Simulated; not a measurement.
# Al2Os: the cost of one run

Computed with an electronic-structure code (DFT PBE, scalar-relativistic, plane waves, PAW, unless a step's input says otherwise).

### 1 Starting point

The structure is tetragonal, space group I4/mmm (No. 139). The conventional cell has a = 3.155 Å, b = 3.155 Å, c = 8.303 Å, α = 90.00°, β = 90.00°, γ = 90.00°. Al (site symmetry 4mm) is surrounded by 5 Os at 2.60 to 2.81 Å and 5 Al at 2.67 to 2.68 Å. Around Os (site symmetry 4/mmm) lie 10 Al at 2.60 to 2.81 Å.

Structure file:

```cif
data_structure
_symmetry_space_group_name_H-M 'I4/mmm'
_symmetry_Int_Tables_number 139
_cell_length_a 3.1553
_cell_length_b 3.1553
_cell_length_c 8.3025
_cell_angle_alpha 90.000
_cell_angle_beta 90.000
_cell_angle_gamma 90.000
_cell_volume 82.66
loop_
_atom_site_label
_atom_site_type_symbol
_atom_site_symmetry_multiplicity
_atom_site_Wyckoff_symbol
_atom_site_fract_x
_atom_site_fract_y
_atom_site_fract_z
_atom_site_occupancy
Al1 Al 4 e 0.00000 0.00000 0.33867 1
Os1 Os 2 a 0.00000 0.00000 0.00000 1
```

The structure comes from the Materials Project (structure only).

### 2 A change within the space group

Against the listed cell: strain xx, yy, zz, yz, xz, xy = +1.6, +1.6, +4.6, +0.0, +0.0, +0.0 %; atoms moved by 0.06 Å root mean square, at most 0.07 Å.

Contents of input.yaml:

```yaml
crystal:
  lattice:
    - [-1.6022749588, 1.6022749588, 4.3405680567]
    - [1.6022749588, -1.6022749588, 4.3405680567]
    - [1.6022749588, 1.6022749588, -4.3405680567]
  atoms:
    - { symbol: Al, position: [0.3475190085, 0.3475190085, 0.0] }
    - { symbol: Al, position: [0.6524809915, 0.6524809915, 0.0] }
    - { symbol: Os, position: [0.0, 0.0, 0.0] }
basis:
  ecutwfc: 420
kpoints:
  mp_grid: { grid: [16, 16, 16] }
hamiltonian:
  xc: pbe
scf:
  occupations: { method: gaussian, width: 0.05 }
output:
  forces: true
  stress: true
  eigenvalues: true
```

What time and memory should one allow on 1 thread of an Arm CPU, shared host?

About 18 s, with a peak of 0.46 GiB.
